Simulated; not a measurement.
# Cu2Se: substituted relatives

Program: an electronic-structure code. Level of theory: DFT PBE, scalar-relativistic, plane waves, PAW. These are calculated values, not measurements.

**1. The starting structure**

The structure is cubic, space group F-43m (No. 216). Conventional cell: a = 5.803 Å, b = 5.803 Å, c = 5.803 Å, α = 90.00°, β = 90.00°, γ = 90.00°. Cu (site symmetry -43m) has 4 Cu at 2.51 Å and 4 Se at 2.51 Å as nearest neighbours. Cu (site symmetry -43m) has 4 Cu at 2.51 Å as nearest neighbours. Se (site symmetry -43m) is surrounded by 4 Cu at 2.51 Å.

As a file:

```cif
data_structure
_symmetry_space_group_name_H-M 'F-43m'
_symmetry_Int_Tables_number 216
_cell_length_a 5.8030
_cell_length_b 5.8030
_cell_length_c 5.8030
_cell_angle_alpha 90.000
_cell_angle_beta 90.000
_cell_angle_gamma 90.000
_cell_volume 195.41
loop_
_atom_site_label
_atom_site_type_symbol
_atom_site_symmetry_multiplicity
_atom_site_Wyckoff_symbol
_atom_site_fract_x
_atom_site_fract_y
_atom_site_fract_z
_atom_site_occupancy
Cu1 Cu 4 c 0.25000 0.25000 0.25000 1
Cu2 Cu 4 b 0.50000 0.00000 0.00000 1
Se1 Se 4 a 0.00000 0.00000 0.00000 1
```

It is the result of an earlier relaxation at this level (volume 16.28 Å³/atom; gap on the mesh: none (metal)).

**2. Se → S: the starting cell**

Cu2S starts from the relaxed positions of Cu2Se, with all lengths scaled by 0.974 from the atoms' radii. Atoms that may carry a moment start with parallel spins.

**3. Probe: one point on a coarse mesh (Cu2S)**

File input.yaml:

```yaml
crystal:
  lattice:
    - [0.0, 2.8253853452, 2.8253853452]
    - [2.8253853452, 0.0, 2.8253853452]
    - [2.8253853452, 2.8253853452, 0.0]
  atoms:
    - { symbol: Cu, position: [0.75, 0.75, 0.75], spin: 1.0 }
    - { symbol: Cu, position: [0.5, 0.5, 0.5], spin: 1.0 }
    - { symbol: S, position: [0.0, 0.0, 0.0] }
basis:
  ecutwfc: 420
kpoints:
  mp_grid: { grid: [6, 6, 6] }
hamiltonian:
  xc: pbe
scf:
  occupations: { method: gaussian, width: 0.1 }
  lower_state_search: "off"
output:
  forces: true
  stress: true
  eigenvalues: true
  populations: true
magnetization:
  spin_polarized: true
```

What time and memory should one allow on 1 thread of an x86-64 CPU, shared host?

About 3.7 s, with a peak of 0.34 GiB.
